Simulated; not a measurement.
# C2H6F3Si: the cost of one run

Computed with an electronic-structure code, driven from Python. Level of theory: CAM-B3LYP/def2-SVP.

## (1) The system

Bond lengths: C1–Si2 1.962 Å, Si2–C3 1.961 Å, Si2–F4 1.619 Å, Si2–F5 1.599 Å, Si2–F6 1.619 Å, C1–H7 1.094 Å, C1–H8 1.095 Å, C1–H9 1.094 Å, C3–H10 1.095 Å, C3–H11 1.094 Å, C3–H12 1.094 Å. Angles (14 of 22 angles, heavy atoms first): C1–Si2–C3 82.5°, C1–Si2–F4 81.8°, C1–Si2–F5 108.8°, C1–Si2–F6 140.0°, C3–Si2–F4 140.0°, C3–Si2–F5 108.8°, C3–Si2–F6 81.8°, F4–Si2–F5 111.1°, F4–Si2–F6 87.2°, F5–Si2–F6 111.1°, Si2–C1–H7 110.2°, Si2–C1–H8 108.8°, Si2–C1–H9 110.7°, Si2–C3–H10 108.8°.

The script holds or builds the structure itself.

## (2) Script

run_opt.py reads:

```python
"""Minimum-energy structure of C2H6F3Si(-)."""

import itertools

import dft
from ase.data import atomic_numbers, covalent_radii
import numpy as np

BASIS = "def2-SVP"
XC = "CAM-B3LYP"
CHARGE = -1

geometry_ang = [
    ("C", (1.142, -0.8041, 0.0124)),
    ("Si", (0.1985, 0.9039, 0.2131)),
    ("C", (-1.3377, -0.1709, -0.3634)),
    ("F", (1.2089, 1.0478, 1.4698)),
    ("F", (0.6276, 1.8743, -0.9832)),
    ("F", (-0.9307, 1.5941, 1.1456)),
    ("H", (0.7637, -1.5321, 0.7358)),
    ("H", (2.2085, -0.6418, 0.1993)),
    ("H", (1.0346, -1.1878, -1.0062)),
    ("H", (-2.2073, 0.4857, -0.4698)),
    ("H", (-1.1441, -0.6314, -1.3365)),
    ("H", (-1.5638, -0.9378, 0.383)),
]
system = dft.Crystal.molecule()
for symbol, xyz in geometry_ang:
    system = system.atom(symbol, xyz)

model = (
    system.calculation()
    .basis(gaussian=BASIS)
    .functional(XC)
    .charge(CHARGE)
)
symbols = [site.symbol for site in system.cartesian_sites]
start = np.array([site.position_ang for site in system.cartesian_sites], dtype=float)
r = model.relax(force_tolerance=0.005).run(threads=1).report
end = np.array(r["positions_ang"])

print(f"E = {r['free_energy_ev']:.6f} eV = {r['free_energy_ev'] / 27.211386246:.7f} Ha")
print("converged:", r["converged"], " doubts:", r["published_state_doubts"] or "none")

# pairs closer than 1.2 times the sum of covalent radii, before or after
radius = [covalent_radii[atomic_numbers[s]] for s in symbols]
span = lambda where, i, j: np.linalg.norm(where[i] - where[j])
bonded = [(i, j) for i, j in itertools.combinations(range(len(symbols)), 2) if min(span(start, i, j), span(end, i, j)) < 1.2 * (radius[i] + radius[j])]
print("pair        before    after (A)")
for i, j in bonded:
    print(f"{symbols[i]}{i}-{symbols[j]}{j}".ljust(10), f"{span(start, i, j):8.4f} {span(end, i, j):8.4f}")
with open("c2h6f3si_opt.xyz", "w") as handle:
    handle.write(f"{len(symbols)}\nrelaxed C2H6F3Si(-)\n")
    handle.writelines(f"{s:2s} {x:11.6f} {y:11.6f} {z:11.6f}\n" for s, (x, y, z) in zip(symbols, end))
```

## (3) The input behind the calls

The engine receives this input:

```yaml
crystal:
  periodic: [false, false, false]
  atoms:
    - { symbol: C, position_ang: [1.142, -0.8041, 0.0124] }
    - { symbol: Si, position_ang: [0.1985, 0.9039, 0.2131] }
    - { symbol: C, position_ang: [-1.3377, -0.1709, -0.3634] }
    - { symbol: F, position_ang: [1.2089, 1.0478, 1.4698] }
    - { symbol: F, position_ang: [0.6276, 1.8743, -0.9832] }
    - { symbol: F, position_ang: [-0.9307, 1.5941, 1.1456] }
    - { symbol: H, position_ang: [0.7637, -1.5321, 0.7358] }
    - { symbol: H, position_ang: [2.2085, -0.6418, 0.1993] }
    - { symbol: H, position_ang: [1.0346, -1.1878, -1.0062] }
    - { symbol: H, position_ang: [-2.2073, 0.4857, -0.4698] }
    - { symbol: H, position_ang: [-1.1441, -0.6314, -1.3365] }
    - { symbol: H, position_ang: [-1.5638, -0.9378, 0.383] }
basis:
  gaussian:
    orbitals: def2-SVP
hamiltonian:
  xc: cam_b3lyp
total_charge: -1.0
relax:
  f_tol: 0.005
```

## (4) The run

Run with:

```console
> python run_opt.py
```

Q: Estimate wall time and peak memory on 1 thread of Intel Xeon Platinum 8488C (Sapphire Rapids), shared host.

About 2.8 min, with a peak of 0.43 GiB.
